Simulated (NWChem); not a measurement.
|  | SMILES | formula | geometry optimised at |
|---|---|---|---|
| A | FC(Br)(Br)Br | CBr3F | PBE0/def2-SVP |
| B | FC(Cl)Cl | CHCl2F | PBE0/def2-SVP |
| C | BrB(Br)Br | BBr3 | PBE0/def2-SVP |
| D | CC(F)(F)F | C2H3F3 | PBE0/def2-SVP |

Rank by dipole moment, lowest first, as NWChem gives it at B3LYP/STO-3G.

C (0.00 D), A (0.59 D), D (1.14 D), B (1.81 D)
